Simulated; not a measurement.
# TiRu2: a trial structure relaxed, part 3 of 3

Where does TiRu2 go from the start given, YCd2 type (P-3m1, No. 164)?

DFT PBE, scalar-relativistic, plane waves, PAW. The steps go on from the part before.

## 4. Relaxing cell and atoms

input.yaml

```yaml
crystal:
  lattice:
    - [4.2873693362, 0.0, 0.0]
    - [-2.1436846681, 3.7129707605, 0.0]
    - [0.0, 0.0, 2.8248037462]
  atoms:
    - { symbol: Ti, position: [0.0, 0.0, 0.0] }
    - { symbol: Ru, position: [0.3333333333, 0.6666666667, 0.5] }
    - { symbol: Ru, position: [0.6666666667, 0.3333333333, 0.5] }
basis:
  ecutwfc: 420
kpoints:
  mp_grid: { grid: [12, 12, 16] }
hamiltonian:
  xc: pbe
scf:
  occupations: { method: gaussian, width: 0.1 }
output:
  forces: true
  stress: true
  eigenvalues: true
relax:
  adjacent_minimum: "off"
  f_tol: 0.01
  max_steps: 80
  cell: { stress_tol: 0.05 }
```

Run with:

```sh
$ dft run input.yaml --threads 1 --pin off --max-ram 2560MiB --backend cpu --events-out ev --progress --plain --runs-dir out
```

The log of the run:

```text
Warning: RAYON_NUM_THREADS=1 ignored (pool sized by the plan → 1); use --threads N
Engine: dft, x86_64-unknown-linux-gnu
Pseudopotentials: kind: paw
Pseudopotential: Ti, paw, valence charge 12, recommended cutoff 420 eV (normal), Ti.paw
Pseudopotential: Ru, paw, valence charge 16, recommended cutoff 420 eV (normal), Ru.paw
Functional definition: PBE
  parameter kappa = 0.804
  parameter beta = 0.06672455060314922
  exchange = pbe_x(kappa = kappa, mu = beta*pi^2/3)
  correlation = pbe_c(beta = beta)
Crystal: 3 atoms, lattice volume = 44.968 Å³
Basis set: ecut = 420 eV, 879 PW (Γ), exchange–correlation on 60×60×40 points (8 copies of the dense FFT grid, shifted against one another)
Bands: 27, of which v1, the nominal top of the filled ones, is band 22 counted from 1 (21 counted from 0)
Symmetry: 24 space group operations
Space group: P6/mmm (ITA 191), of the structure as read, at distance tolerance 3.6e-5 Å
k-points: 171 of 2304
Non-local potential: Ti, projectors of the file, l = 0: 3, l = 1: 2, l = 2: 3, l = 3: 1
Non-local potential: Ru, projectors of the file, l = 0: 3, l = 1: 2, l = 2: 2, l = 3: 1
PAW form: soft (Blöchl's): semilocal exchange-correlation on the pseudo side does not see the compensation charge
PAW one-centre angular grid: Ti, 590 points (default); XC on 64 Gauss nodes
PAW one-centre angular grid: Ru, 590 points (default); XC on 64 Gauss nodes
Initial density: superposition of atomic densities (neutral atoms: chi_scale 0, normalization atom), corrected by the library's trained network
Initial wavefunctions: pseudopotential atomic-orbital guess
Functional: x = pbe(κ = 0.804, μ = 0.2195149727645171), c = pbe(β = 0.06672455060314922)
SCF iter   1: F=—  HF=-14257.402293 eV  |F-HF|=—  |Δ(HF+E_count)|=         —  Δρ=8.14e-3  dr2=1.73e-2  ethr=1.77e-3  ⟨swp⟩=4.0  Hψ=15722  notcnv=0
preconditioner: auto → none  [metal: Δε(μ)=0.007 eV  Ē_g=4.110 eV  σ=0.100 eV  W_gap=0.04  n_scr=8 (ndim 8)  ℏωp=24.8 eV  f_vac=0.000  D(μ)=3.13/eV (n_scr^D=32)  sad-step TF]
SCF iter   2: F=—  HF=-14257.402242 eV  |F-HF|=—  |Δ(HF+E_count)|=   5.15e-5  Δρ=4.39e-3  dr2=5.26e-3  ethr=3.94e-5  ⟨swp⟩=2.0  Hψ=7784  notcnv=0
SCF iter   3: F=—  HF=-14257.401734 eV  |F-HF|=—  |Δ(HF+E_count)|=   5.07e-4  Δρ=4.72e-4  dr2=8.55e-5  ethr=1.20e-5  ⟨swp⟩=2.1  Hψ=6612  notcnv=0  defer=3
SCF iter   4: F=—  HF=-14257.401757 eV  |F-HF|=—  |Δ(HF+E_count)|=   2.26e-5  Δρ=2.51e-4  dr2=2.84e-5  ethr=1.94e-7  ⟨swp⟩=2.0  Hψ=8099  notcnv=0  defer=3
SCF iter   5: F=—  HF=-14257.401749 eV  |F-HF|=—  |Δ(HF+E_count)|=   7.59e-6  Δρ=3.44e-5  dr2=2.25e-7  ethr=6.45e-8  ⟨swp⟩=3.0  Hψ=8732  notcnv=0  defer=3
SCF iter   6: F=-14257.401750 eV  HF=-14257.401750 eV  |F-HF|=8.85e-9  |Δ(HF+E_count)|=   3.60e-8  Δρ=8.54e-6  dr2=2.04e-8  ethr=2.27e-10  ⟨swp⟩=5.6  Hψ=19477  notcnv=0
SCF 1 converged in 6 iterations: F = -14257.401750 eV  dr2 = 2.04e-8
relax step   1: F+E_penalty+E_count = -14257.40174951 eV  Δ(F+E_penalty+E_count) = +0.000e0 eV  max|allowed force component| = 4.626e-18 eV/Å  Δτ_max = 0.0000 Å  P = -0.020 GPa  Ω = 44.968 Å³  (6 SCF iters, dr2 threshold 1.00e-7 eV, accepted)
Crystal: 3 atoms, lattice volume = 44.752 Å³
Initial density: handed on by an earlier stage of this run
Initial wavefunctions: those handed on with the density
iter 1 solved again at ethr=8.16e-5 eV; its pass at ethr=3.10e-3 eV (dr2=3.59e-2 eV) is discarded
SCF iter   1: F=—  HF=-14257.408344 eV  |F-HF|=—  |Δ(HF+E_count)|=         —  Δρ=6.62e-3  dr2=3.46e-2  ethr=8.16e-5  ⟨swp⟩=1.0  Hψ=21418  notcnv=0
preconditioner: auto → none  [metal: Δε(μ)=0.002 eV  Ē_g=4.124 eV  σ=0.100 eV  W_gap=0.01  n_scr=8 (ndim 8)  ℏωp=24.8 eV  f_vac=0.000  D(μ)=3.43/eV (n_scr^D=44)]
SCF iter   2: F=—  HF=-14257.405937 eV  |F-HF|=—  |Δ(HF+E_count)|=   2.41e-3  Δρ=1.82e-3  dr2=2.42e-3  ethr=7.87e-5  ⟨swp⟩=1.2  Hψ=4656  notcnv=0
SCF iter   3: F=—  HF=-14257.405696 eV  |F-HF|=—  |Δ(HF+E_count)|=   2.41e-4  Δρ=7.12e-4  dr2=4.47e-4  ethr=5.50e-6  ⟨swp⟩=1.6  Hψ=4992  notcnv=0
SCF iter   4: F=—  HF=-14257.405658 eV  |F-HF|=—  |Δ(HF+E_count)|=   3.86e-5  Δρ=1.39e-4  dr2=4.09e-6  ethr=1.01e-6  ⟨swp⟩=1.9  Hψ=6490  notcnv=0
SCF iter   5: F=—  HF=-14257.405669 eV  |F-HF|=—  |Δ(HF+E_count)|=   1.17e-5  Δρ=4.96e-5  dr2=3.60e-7  ethr=9.30e-9  ⟨swp⟩=2.0  Hψ=7153  notcnv=0
SCF iter   6: F=-14257.405669 eV  HF=-14257.405669 eV  |F-HF|=1.21e-8  |Δ(HF+E_count)|=   1.83e-8  Δρ=8.62e-6  dr2=2.02e-8  ethr=6.82e-10  ⟨swp⟩=4.2  Hψ=14212  notcnv=0
SCF 2 converged in 6 iterations: F = -14257.405669 eV  dr2 = 2.02e-8
relax step   2: F+E_penalty+E_count = -14257.40566923 eV  Δ(F+E_penalty+E_count) = -3.920e-3 eV  max|allowed force component| = 1.850e-17 eV/Å  Δτ_max = 0.0000 Å  P = +0.415 GPa  Ω = 44.752 Å³  energy of the carried Pulay correction = +3.693e-5 eV  (6 SCF iters, dr2 threshold 3.00e-7 eV, accepted)
Crystal: 3 atoms, lattice volume = 44.964 Å³
Basis set: ecut = 420 eV, 915 PW (Γ), exchange–correlation on 60×60×40 points (8 copies of the dense FFT grid, shifted against one another)
iter 1 solved again at ethr=2.90e-6 eV; its pass at ethr=3.10e-3 eV (dr2=1.27e-3 eV) is discarded
SCF iter   1: F=—  HF=-14257.405923 eV  |F-HF|=—  |Δ(HF+E_count)|=         —  Δρ=2.18e-3  dr2=1.24e-3  ethr=2.90e-6  ⟨swp⟩=2.0  Hψ=21974  notcnv=0
preconditioner: auto → none  [metal: Δε(μ)=0.002 eV  Ē_g=4.110 eV  σ=0.100 eV  W_gap=0.01  n_scr=8 (ndim 8)  ℏωp=24.8 eV  f_vac=0.000  D(μ)=3.47/eV (n_scr^D=44)]
SCF iter   2: F=—  HF=-14257.405642 eV  |F-HF|=—  |Δ(HF+E_count)|=   2.81e-4  Δρ=5.34e-4  dr2=4.78e-5  ethr=2.82e-6  ⟨swp⟩=2.3  Hψ=6971  notcnv=0
SCF iter   3: F=—  HF=-14257.405651 eV  |F-HF|=—  |Δ(HF+E_count)|=   8.73e-6  Δρ=2.38e-4  dr2=7.45e-6  ethr=1.09e-7  ⟨swp⟩=1.8  Hψ=5774  notcnv=0
iter 4 did not close the SCF: its close was put off for the readings that it lacked (scf_convergence_deferred on its scf_iter line)
SCF iter   4: F=-14257.405653 eV  HF=-14257.405653 eV  |F-HF|=2.82e-8  |Δ(HF+E_count)|=   1.88e-6  Δρ=3.91e-5  dr2=2.53e-7  ethr=1.69e-8  ⟨swp⟩=1.4  Hψ=5269  notcnv=0
iter 5 did not close the SCF: its close was put off for the readings that it lacked (scf_convergence_deferred on its scf_iter line)
SCF iter   5: F=-14257.405653 eV  HF=-14257.405653 eV  |F-HF|=1.27e-8  |Δ(HF+E_count)|=   4.95e-8  Δρ=7.35e-6  dr2=1.71e-8  ethr=5.76e-10  ⟨swp⟩=2.3  Hψ=8224  notcnv=0
SCF iter   6: F=-14257.405653 eV  HF=-14257.405653 eV  |F-HF|=1.80e-9  |Δ(HF+E_count)|=   4.47e-9  Δρ=1.96e-6  dr2=2.26e-9  ethr=3.88e-11  ⟨swp⟩=2.0  Hψ=13787  notcnv=0
SCF 3 converged in 6 iterations: F = -14257.405653 eV  dr2 = 2.26e-9
relax step   3: F+E_penalty+E_count = -14257.40565283 eV  Δ(F+E_penalty+E_count) = +1.639e-5 eV  max|allowed force component| = 4.163e-17 eV/Å  Δτ_max = 0.0000 Å  P = -0.999 GPa  Ω = 44.964 Å³  energy of the carried Pulay correction = -5.711e-5 eV  (6 SCF iters, dr2 threshold 3.00e-7 eV, accepted)
Crystal: 3 atoms, lattice volume = 44.763 Å³
Basis set: ecut = 420 eV, 903 PW (Γ), exchange–correlation on 60×60×40 points (8 copies of the dense FFT grid, shifted against one another)
iter 1 solved again at ethr=8.44e-6 eV; its pass at ethr=3.10e-3 eV (dr2=3.72e-3 eV) is discarded
SCF iter   1: F=—  HF=-14257.406604 eV  |F-HF|=—  |Δ(HF+E_count)|=         —  Δρ=1.96e-3  dr2=3.63e-3  ethr=8.44e-6  ⟨swp⟩=1.7  Hψ=17706  notcnv=0
preconditioner: auto → none  [metal: Δε(μ)=0.004 eV  Ē_g=4.130 eV  σ=0.100 eV  W_gap=0.02  n_scr=8 (ndim 8)  ℏωp=24.8 eV  f_vac=0.000  D(μ)=3.48/eV (n_scr^D=44)]
SCF iter   2: F=—  HF=-14257.406392 eV  |F-HF|=—  |Δ(HF+E_count)|=   2.12e-4  Δρ=6.79e-4  dr2=3.71e-4  ethr=8.26e-6  ⟨swp⟩=1.0  Hψ=4624  notcnv=0
SCF iter   3: F=—  HF=-14257.406360 eV  |F-HF|=—  |Δ(HF+E_count)|=   3.16e-5  Δρ=2.09e-4  dr2=3.60e-5  ethr=8.43e-7  ⟨swp⟩=1.5  Hψ=4738  notcnv=0
SCF iter   4: F=—  HF=-14257.406367 eV  |F-HF|=—  |Δ(HF+E_count)|=   6.25e-6  Δρ=4.65e-5  dr2=2.31e-7  ethr=8.17e-8  ⟨swp⟩=1.9  Hψ=6673  notcnv=0
iter 5 did not close the SCF: its close was put off for the readings that it lacked (scf_convergence_deferred on its scf_iter line)
SCF iter   5: F=-14257.406367 eV  HF=-14257.406367 eV  |F-HF|=1.64e-8  |Δ(HF+E_count)|=   3.93e-8  Δρ=7.98e-6  dr2=2.38e-8  ethr=5.25e-10  ⟨swp⟩=2.2  Hψ=7773  notcnv=0
SCF iter   6: F=-14257.406367 eV  HF=-14257.406367 eV  |F-HF|=1.89e-10  |Δ(HF+E_count)|=   5.56e-9  Δρ=1.04e-6  dr2=3.99e-10  ethr=5.40e-11  ⟨swp⟩=2.0  Hψ=13683  notcnv=0
SCF 4 converged in 6 iterations: F = -14257.406367 eV  dr2 = 3.99e-10
relax step   4: F+E_penalty+E_count = -14257.40636663 eV  Δ(F+E_penalty+E_count) = -7.138e-4 eV  max|allowed force component| = 4.163e-17 eV/Å  Δτ_max = 0.0000 Å  P = -0.003 GPa  Ω = 44.763 Å³  energy of the carried Pulay correction = +1.150e-5 eV  (6 SCF iters, dr2 threshold 3.00e-7 eV, accepted)
Initial wavefunctions: pseudopotential atomic-orbital guess (no wavefunctions were taken with the density)
iter 1 solved again at ethr=1.84e-8 eV; its pass at ethr=3.10e-3 eV (dr2=8.11e-6 eV) is discarded
SCF iter   1: F=—  HF=-14257.406329 eV  |F-HF|=—  |Δ(HF+E_count)|=         —  Δρ=7.60e-5  dr2=1.48e-7  ethr=1.84e-8  ⟨swp⟩=3.0  Hψ=30107  notcnv=0
preconditioner: auto → none  [metal: Δε(μ)=0.000 eV  Ē_g=4.135 eV  σ=0.100 eV  W_gap=0.00  n_scr=8 (ndim 8)  ℏωp=24.8 eV  f_vac=0.000  D(μ)=3.48/eV (n_scr^D=44)]
SCF iter   2: F=—  HF=-14257.406342 eV  |F-HF|=—  |Δ(HF+E_count)|=   1.32e-5  Δρ=3.63e-5  dr2=2.43e-8  ethr=3.36e-10  ⟨swp⟩=2.5  Hψ=8346  notcnv=0
SCF iter   3: F=—  HF=-14257.406343 eV  |F-HF|=—  |Δ(HF+E_count)|=   1.04e-6  Δρ=5.56e-6  dr2=5.79e-10  ethr=5.52e-11  ⟨swp⟩=2.5  Hψ=7275  notcnv=0
iter 4 did not close the SCF: its close was put off for the readings that it lacked (scf_convergence_deferred on its scf_iter line)
SCF iter   4: F=-14257.406343 eV  HF=-14257.406343 eV  |F-HF|=5.64e-11  |Δ(HF+E_count)|=   2.60e-8  Δρ=3.68e-7  dr2=1.87e-11  ethr=1.32e-12  ⟨swp⟩=2.3  Hψ=6918  notcnv=0
iter 5 did not close the SCF: its close was put off for the readings that it lacked (scf_convergence_deferred on its scf_iter line)
SCF iter   5: F=-14257.406343 eV  HF=-14257.406343 eV  |F-HF|=3.64e-12  |Δ(HF+E_count)|=  6.18e-11  Δρ=1.16e-7  dr2=6.70e-12  ethr=1.00e-12  ⟨swp⟩=1.0  Hψ=4617  notcnv=0
iter 6 did not close the SCF: its close was put off for the readings that it lacked (scf_convergence_deferred on its scf_iter line)
SCF iter   6: F=-14257.406343 eV  HF=-14257.406343 eV  |F-HF|=3.64e-12  |Δ(HF+E_count)|=    0.00e0  Δρ=1.92e-8  dr2=1.25e-13  ethr=1.00e-12  ⟨swp⟩=1.0  Hψ=4617  notcnv=0
iter 7 did not close the SCF: its close was put off for the readings that it lacked (scf_convergence_deferred on its scf_iter line)
SCF iter   7: F=-14257.406343 eV  HF=-14257.406343 eV  |F-HF|=1.82e-12  |Δ(HF+E_count)|=    0.00e0  Δρ=7.61e-9  dr2=1.94e-14  ethr=1.00e-12  ⟨swp⟩=1.0  Hψ=4617  notcnv=0
SCF iter   8: F=-14257.406343 eV  HF=-14257.406343 eV  |F-HF|=5.46e-12  |Δ(HF+E_count)|=  3.64e-12  Δρ=1.72e-9  dr2=8.49e-16  ethr=1.00e-12  ⟨swp⟩=2.1  Hψ=13700  notcnv=0
SCF 5 converged in 8 iterations: F = -14257.406343 eV  dr2 = 8.49e-16
relax step   5: F+E_penalty+E_count = -14257.40634277 eV  Δ(F+E_penalty+E_count) = +2.386e-5 eV  max|allowed force component| = 4.009e-17 eV/Å  Δτ_max = 0.0000 Å  P = -0.002 GPa  Ω = 44.763 Å³  stress off target by 1.54e-2 GPa  SCF on the basis re-selected at this cell (its energy is not comparable with the rows above)  (8 SCF iters)
basis re-selected at this cell: Δ(F+E_penalty+E_count) = +2.386e-5 eV, ΔP = +0.000 GPa vs the last step (what re-selecting the basis moved, of the pressure what is left beyond the Pulay correction that the steps carried, after the strain that the cell walked since its last selection, with what the two solves' SCF thresholds leave and, on support functions, any second-order correction that the steps lacked; it is no measure of the basis error at this ecutwfc). This SCF's stress stands 1.54e-2 GPa from its target on what of the cell is left free (relax.cell.stress_tol is 5.00e-2 GPa) and its largest allowed force component is 4.01e-17 eV/Å (relax.f_tol is 1.00e-2 eV/Å): within both
SCF converged after 8 iterations
Free energy (F): -14257.406343 eV
Harris-Foulkes:  -14257.406343 eV  (|F-HF|=5.46e-12)
Internal energy: -14257.388943 eV  (E = F + TS)
E sigma→0 (E₀):  -14257.397643 eV
Entropy (-TS):   -0.017400 eV (-5.800 meV/atom)
Fermi energy:    19.304275 eV
--- Per-component energies (eV) ---
  E_band       = -318.508399
  E_kinetic    = 1302.873957
  E_local      = -3571.896862  (includes V_loc(G=0)·N_el)
  E_nonlocal   = 694.946922
  E_hartree    = 1235.729412
  E_xc         = -478.879215
  E_vxc        = -600.769860  (∫ρ·V_xc dr)
  E_paw        = -7969.532588  (= ΣΔE_a)
  E_vpaw       = -615.121177  (= ΣTr[D̂ρ^β])
  E_aug_tail   = -0.000200  (compensation charges beyond the density's cutoff)
  E_ewald      = -5470.630368
  E_smearing   = -0.017400  (= −TS)
  E_closure    = 0.000000  (closes the sum)
  Σ components = -14257.406343   (vs F -14257.406343, Δ=0.00e0)
--- Forces (eV/Å), atoms counted from 1 ---
  atom   1  Ti     0.00000000     0.00000000     0.00000000
  atom   2  Ru    -0.00000000    -0.00000000    -0.00000000
  atom   3  Ru     0.00000000     0.00000000     0.00000000
  max |Σ_I F_I| component: 4.63e-18 eV/Å
--- Stress (GPa, compression-positive) ---
       -0.011020      -0.000000      -0.000000
       -0.000000      -0.011020       0.000000
       -0.000000       0.000000       0.015391
  P = ⅓ Tr σ = -0.0022 GPa (-0.022 kbar)
--- Band table (eV; the first three rows and the last of 171) ---
  k-point 0: bands = ["-53.3806", "-53.1669", "-37.6145", "-23.6979", "-23.6979", "-23.0912", "-22.9706", "-22.9706", "-22.9234", "-13.8625", "-13.8625", "-13.5967", "12.1729", "14.6002", "16.4768", "16.4768", "16.7141", "16.8854", "16.8854", "18.1331", "18.1331", "19.1763", "19.3681", "19.3681", "19.3934", "19.3934", "22.3193"]
  k-point 1: bands = ["-53.3792", "-53.1655", "-37.6119", "-23.6961", "-23.6961", "-23.1072", "-22.9691", "-22.9691", "-22.9377", "-13.8604", "-13.8604", "-13.6176", "12.2692", "14.6818", "16.4513", "16.4513", "16.8178", "16.8178", "16.8497", "17.9130", "17.9130", "19.2667", "19.3333", "19.3333", "19.6487", "19.6487", "22.2922"]
  k-point 2: bands = ["-53.3749", "-53.1616", "-37.6047", "-23.6909", "-23.6909", "-23.1523", "-22.9784", "-22.9650", "-22.9650", "-13.8545", "-13.8545", "-13.6769", "12.5469", "14.9201", "16.3786", "16.3786", "16.5616", "16.5616", "17.2486", "17.6266", "17.6266", "19.1647", "19.1647", "19.5332", "20.1722", "20.1722", "22.2260"]
  k-point 170: bands = ["-53.2368", "-53.2368", "-37.5464", "-23.7451", "-23.3998", "-23.3998", "-23.2937", "-23.2937", "-22.8349", "-14.1191", "-13.8073", "-13.8073", "14.0505", "15.0670", "15.9221", "15.9221", "16.3271", "16.3271", "17.5117", "17.5117", "19.0297", "19.8604", "19.8604", "21.3563", "21.7142", "21.7142", "22.0340"]
--- Relaxed structure (4 steps of the walk, 4 accepted, 1 SCFs on fresh bases) ---
  F+E_penalty+E_count = -14257.40634277 eV   max|allowed force component| = 4.009e-17 eV/Å   (the final SCF, on the basis selected at the relaxed cell)
  cell:  # Å, volume = 44.7634 Å³
    - [4.312622924194545, 7.740040372808551e-34, 1.1610060559212827e-34]
    - [-2.1563114620972725, 3.7348410092956073, 3.1061863460825186e-34]
    - [1.2749132000598353e-34, 2.804809040131638e-34, 2.7791345727436036]
  atoms:
    - { symbol: Ti, position: [1.8961850946862635e-35, 1.2967580871236496e-35, 5.147557589468029e-85] }
    - { symbol: Ru, position: [0.33333333333333326, 0.6666666666666665, 0.49999999999999994] }
    - { symbol: Ru, position: [0.6666666666666666, 0.33333333333333326, 0.49999999999999994] }
```

Run time: 28 s. Hardware: 1 thread of Intel Xeon 6975P-C (Granite Rapids), shared host; peak memory 0.51 GiB.

Step by step:

```
step  energy from step 1 (eV/cell)  largest force component (eV/Å)  pressure (GPa)  volume (Å³)
   1                        0.0000                          0.0000           -0.02        44.97
   2                       -0.0039                          0.0000            0.42        44.75
   3                       -0.0039                          0.0000           -1.00        44.96
   4                       -0.0046                          0.0000            0.00        44.76
   5                       -0.0046                          0.0000            0.00        44.76
```

Step 1 is the start. Step 5 repeats the geometry before it on a plane-wave basis chosen anew for that cell, so its energy need not be comparable with the rows above.

|  | before | after | change |
| --- | --- | --- | --- |
| a (Å) | 4.287 | 4.313 | +0.6 % |
| b (Å) | 4.287 | 4.313 | +0.6 % |
| c (Å) | 2.825 | 2.779 | -1.6 % |
| volume (Å³/atom) | 14.99 | 14.92 | -0.5 % |
| shortest distance (Å) | 2.475 | 2.490 | +0.6 % |
| space group (0.01 Å) | P6/mmm | P6/mmm | same |

The run keeps the 24 symmetry operations of the start, so it could not have lowered the symmetry.

## 5. Results

The summary covers parts 1 to 3. Changes of volume or cell count from the first structure of part 1.

Formation energies count from the elements, computed with the same settings in runs not shown here.

```
                          quantity                                                                       value
                              cell  a = 4.313 Å, b = 4.313 Å, c = 2.779 Å, α = 90.00°, β = 90.00°, γ = 120.00°
                       space group                                                            P6/mmm (No. 191)
                            volume                                                               14.92 Å³/atom
                   gap on the mesh                                                                none (metal)
formation energy from the elements                                                              -0.117 eV/atom
```

In words: The structure ended in another space group than at the start: P-3m1 to P6/mmm. With -0.12 eV/atom it lies under the elements, which doesn't yet make it stable against other compounds of them.
